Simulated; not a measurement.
**CH5BO2Se: vertical energies of changing the electron count, by script**

What does it cost to change the electron count of CH5BO2Se? A script is to give vertical energies of changing the electron count; the system is CH5BO2Se.

All numbers are computed with an electronic-structure code through its Python package. Level of theory: PBE0/cc-pVDZ.

**1. Starting point**

Bond lengths: O1–C2 1.333 Å, C2–O3 1.398 Å, O3–B4 1.562 Å, B4–Se5 1.954 Å, O1–H6 1.031 Å, C2–H7 1.129 Å, C2–H8 1.095 Å, B4–H9 1.129 Å, Se5–H10 1.552 Å. Angles: O1–C2–O3 108.7°, O1–C2–H7 109.5°, O1–C2–H8 109.2°, O3–C2–H7 111.2°, O3–C2–H8 108.8°, H7–C2–H8 109.5°, C2–O1–H6 109.9°, C2–O3–B4 109.6°, O3–B4–Se5 120.7°, O3–B4–H9 116.5°, Se5–B4–H9 122.7°, B4–Se5–H10 92.8°.

The script reads ch5bo2se.xyz:

```xyz
10

O    -2.17800    0.59250   -0.12230
C    -1.01810   -0.06430   -0.09780
O    -0.05080    0.70720   -0.74960
B     1.32500   -0.02990   -0.70260
Se    2.54630    0.23300    0.79980
H    -2.10560    1.45330    0.43970
H    -0.72370   -0.26810    0.97310
H    -1.13110   -1.01330   -0.63300
H     1.53160   -0.76260   -1.53610
H     1.88740   -0.89890    1.63170
```

**2. The code**

Contents of run_ip.py:

```python
# -*- coding: utf-8 -*-
import dft

BASIS = "cc-pVDZ"
XC = "pbe0"


def single_point(molecule, charge=0, unpaired=0):
    calc = molecule.calculation().basis(gaussian=BASIS).functional(XC)
    if charge:
        calc = calc.charge(charge)
    if unpaired:
        calc = calc.spin("collinear", total=unpaired)
    report = calc.run().report
    if report["published_state_doubts"]:
        print("  doubts:", report["published_state_doubts"])
    return report["free_energy_ev"]

mol = dft.Crystal.molecule_from_extxyz("ch5bo2se.xyz")

parent = single_point(mol, 0, 0)
cation = single_point(mol, 1, 1)
print(f"E(N)   = {parent:.5f} eV")
print(f"E(N-1) = {cation:.5f} eV  (1 unpaired)")
print(f"vertical ionisation energy {cation - parent:.3f} eV")
```

**3. What the engine is handed**

The package turns the script's settings into the engine's input (first run):

```yaml
crystal:
  periodic: [false, false, false]
  atoms:
    - { symbol: O, position_ang: [-2.178, 0.5925, -0.1223] }
    - { symbol: C, position_ang: [-1.0181, -0.0643, -0.0978] }
    - { symbol: O, position_ang: [-0.0508, 0.7072, -0.7496] }
    - { symbol: B, position_ang: [1.325, -0.0299, -0.7026] }
    - { symbol: Se, position_ang: [2.5463, 0.233, 0.7998] }
    - { symbol: H, position_ang: [-2.1056, 1.4533, 0.4397] }
    - { symbol: H, position_ang: [-0.7237, -0.2681, 0.9731] }
    - { symbol: H, position_ang: [-1.1311, -1.0133, -0.633] }
    - { symbol: H, position_ang: [1.5316, -0.7626, -1.5361] }
    - { symbol: H, position_ang: [1.8874, -0.8989, 1.6317] }
basis:
  gaussian:
    orbitals: cc-pVDZ
hamiltonian:
  xc: pbe0
```

**4. Launch**

Launch:

```sh
$ python run_ip.py
```

The program printed:

```text
E(N)   = -71223.10015 eV
E(N-1) = -71213.91408 eV  (1 unpaired)
vertical ionisation energy 9.186 eV
```

It took 24 s on 1 thread of Arm Neoverse V2, shared host; peak memory 0.41 GiB.

**5. Inputs of later runs**

The engine's inputs for the other runs:

Run 2, against run 1:

```diff
@@ -18,0 +19,4 @@
+magnetization:
+  spin_polarized: true
+  initial_magnetization: 1.0
+total_charge: 1.0
```

**6. The engine's runs**

One row for each of the 2 runs:

| run | system | unpaired or total moment | energy (eV) | <S²> | SCF cycles | CPU time (s) |
| --- | --- | --- | --- | --- | --- | --- |
| 1 | CH5BO2Se | not set | -71223.1002 | 0.00 | 18 | 4.1 |
| 2 | CH5BO2Se, charge +1 | 1 | -71213.9141 | 0.75 | 55 | 19 |

Totals carry meaning only in balanced differences at one level of theory.

**7. Results**

| quantity | value |
| --- | --- |
| vertical ionisation energy | 9.186 eV |
| runs compared | 2 |

In words: The ionisation energy is a difference of two total energies at the neutral geometry. At this unrelaxed geometry removing an electron costs 9.19 eV. The geometry is a force-field or estimated start, not a minimum of this method, and the basis set is short of its limit. All parts are taken at fixed geometry, without zero-point energy. At an unrelaxed start these energies can be a whole eV from those at the minimum, and a small affinity can change sign.
